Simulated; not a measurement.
# Al3Pd2: what a guessed cell relaxes into

Aim: relax a trial structure of Al3Pd2 and see where it ends.

Computed with an electronic-structure code (DFT PBE, scalar-relativistic, plane waves, PAW, unless a step's input says otherwise).

### 1 The structure to begin with

The structure is orthorhombic, space group F222 (No. 22). The conventional cell has a = 6.709 Å, b = 7.239 Å, c = 7.546 Å, α = 90.00°, β = 90.00°, γ = 90.00°. Al (site symmetry 2) has 1 Al at 1.84 Å and 2 Pd at 2.09 Å as nearest neighbours. Al (site symmetry 222) is surrounded by 2 Al at 2.43 Å and 4 Pd at 2.57 Å. Around Pd (site symmetry 2) lie 2 Al at 2.09 Å and 1 Pd at 2.34 Å.

Structure file:

```
CELL_PARAMETERS angstrom
0.00000 3.61941 3.77318
3.35447 0.00000 3.77318
3.35447 3.61941 0.00000
ATOMIC_POSITIONS crystal
Al 0.61270 0.88730 0.88730
Al 0.88730 0.61270 0.61270
Al 0.25000 0.25000 0.25000
Pd 0.34491 0.34491 0.65509
Pd 0.65509 0.65509 0.34491
```

The cell is invented: random cell by space group and Wyckoff sites (F222, No. 22). Lengths come from tabulated atomic sizes and are only a guess.

### 2 A first look at the guess

input.yaml reads:

```yaml
crystal:
  lattice:
    - [0.0, 3.61940928, 3.77317973]
    - [3.35447256, 0.0, 3.77317973]
    - [3.35447256, 3.61940928, 0.0]
  atoms:
    - { symbol: Al, position: [0.61270292, 0.88729708, 0.88729708] }
    - { symbol: Al, position: [0.88729708, 0.61270292, 0.61270292] }
    - { symbol: Al, position: [0.25, 0.25, 0.25] }
    - { symbol: Pd, position: [0.34491177, 0.34491177, 0.65508823] }
    - { symbol: Pd, position: [0.65508823, 0.65508823, 0.34491177] }
basis:
  ecutwfc: 420
kpoints:
  mp_grid: { grid: [4, 4, 4] }
hamiltonian:
  xc: pbe
scf:
  occupations: { method: gaussian, width: 0.1 }
  lower_state_search: "off"
output:
  forces: true
  stress: true
  eigenvalues: true
```

Run with:

```sh
dft run input.yaml --threads 1 --pin off --max-ram 2560MiB --backend cpu --events-out ev --progress --plain --runs-dir out
```

Log (excerpt; [...] marks lines left out):

```text
[...]
SCF converged after 7 iterations
Free energy (F): -15551.110724 eV
[...]
E sigma→0 (E₀):  -15551.103596 eV
Entropy (-TS):   -0.014257 eV (-2.851 meV/atom)
Fermi energy:    9.810437 eV
[...]
--- Forces (eV/Å), atoms counted from 1 ---
  atom   1  Al     9.07409760     0.00000000     0.00000000
  atom   2  Al    -9.07409760     0.00000000     0.00000000
  atom   3  Al     0.00000000     0.00000000     0.00000000
  atom   4  Pd     0.00000000     0.00000000     0.19647795
  atom   5  Pd     0.00000000     0.00000000    -0.19647795
[...]
--- Stress (GPa, compression-positive) ---
       63.535138       0.000000       0.000000
        0.000000      48.433926       0.000000
        0.000000       0.000000      20.338599
  P = ⅓ Tr σ = 44.1026 GPa (441.026 kbar)
--- Band table (eV; the first three rows and the last of 18) ---
  k-point 0: bands = ["-75.2769", "-75.2078", "-41.4120", "-41.3708", "-41.2067", "-40.8376", "-40.7921", "-40.6714", "0.5427", "3.9259", "4.6717", "4.7864", "4.9826", "5.0743", "5.3928", "5.6116", "5.9025", "6.5251", "7.1408", "9.4605", "9.7408", "10.7352", "10.8144", "11.2597", [...]
[...]
```

Run time: 4.8 s. Hardware: 1 thread of Arm Neoverse V1, shared host; peak memory 0.31 GiB.

Read-out: pressure 44.1 GPa, largest force 9.07 eV/Å, gap on this mesh none (metal). A guess like this is first relaxed loosely on the coarse mesh.

(Continued in part 2 of 4.)
